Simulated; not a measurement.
Consider vertical energies of changing the electron count of CH6BFOSi, SMILES OB[SiH2]CF (unnamed code's Python interface).

`ch6bfosi.py`
```python
"""Vertical ionisation energy of CH6BFOSi."""

import dft


def single_point(molecule, charge=0, unpaired=0):
    calc = (
        molecule.calculation()
        .basis(gaussian="STO-3G")
        .functional("r2scan0")
        .scf(lower_state_search="off")
    )
    if charge:
        calc = calc.charge(charge)
    if unpaired:
        calc = calc.spin("collinear", total=unpaired)
    return calc.run(threads=1).report["free_energy_ev"]

mol = (
    dft.Crystal.molecule()
    .atom("O", (-1.9042, 0.7807, 1.0256))
    .atom("B", (-0.5295, 0.7195, 1.303))
    .atom("Si", (0.5092, -0.6499, 0.431))
    .atom("C", (0.5422, -0.4229, -1.4116))
    .atom("F", (0.9872, 0.794, -1.7672))
    .atom("H", (-2.0066, 1.4589, 0.2398))
    .atom("H", (0.0069, 1.4769, 2.0649))
    .atom("H", (0.0492, -1.958, 0.795))
    .atom("H", (1.9409, -0.5265, 0.9388))
    .atom("H", (1.0663, -1.2301, -1.8731))
    .atom("H", (-0.5963, -0.4997, -1.7255))
)

# delta-SCF style differences, no relaxation
parent = single_point(mol, 0, 0)
cation = single_point(mol, 1, 1)
print(f"E(N)   = {parent:.5f} eV")
print(f"E(N-1) = {cation:.5f} eV  (1 unpaired)")
print(f"vertical ionisation energy {cation - parent:.3f} eV")
```

What does it cost to change the electron count at this fixed geometry?

At this unrelaxed geometry removing an electron costs 6.91 eV.

What the script printed:

```console
$ python ch6bfosi.py
E(N)   = -14267.94182 eV
E(N-1) = -14261.03299 eV  (1 unpaired)
vertical ionisation energy 6.909 eV
```

These settings explore the input space; basis and method may be short of convergence. The geometry is a force-field or estimated start, not a minimum of this method, and the basis set is short of its limit. All parts are taken at fixed geometry, without zero-point energy. At an unrelaxed start these energies can be a whole eV from those at the minimum, and a small affinity can change sign. The whole script took 2.7 s on 1 thread of Intel(R) Xeon(R) 6975P-C (Granite Rapids), on a shared host, peak memory 0.15 GiB.
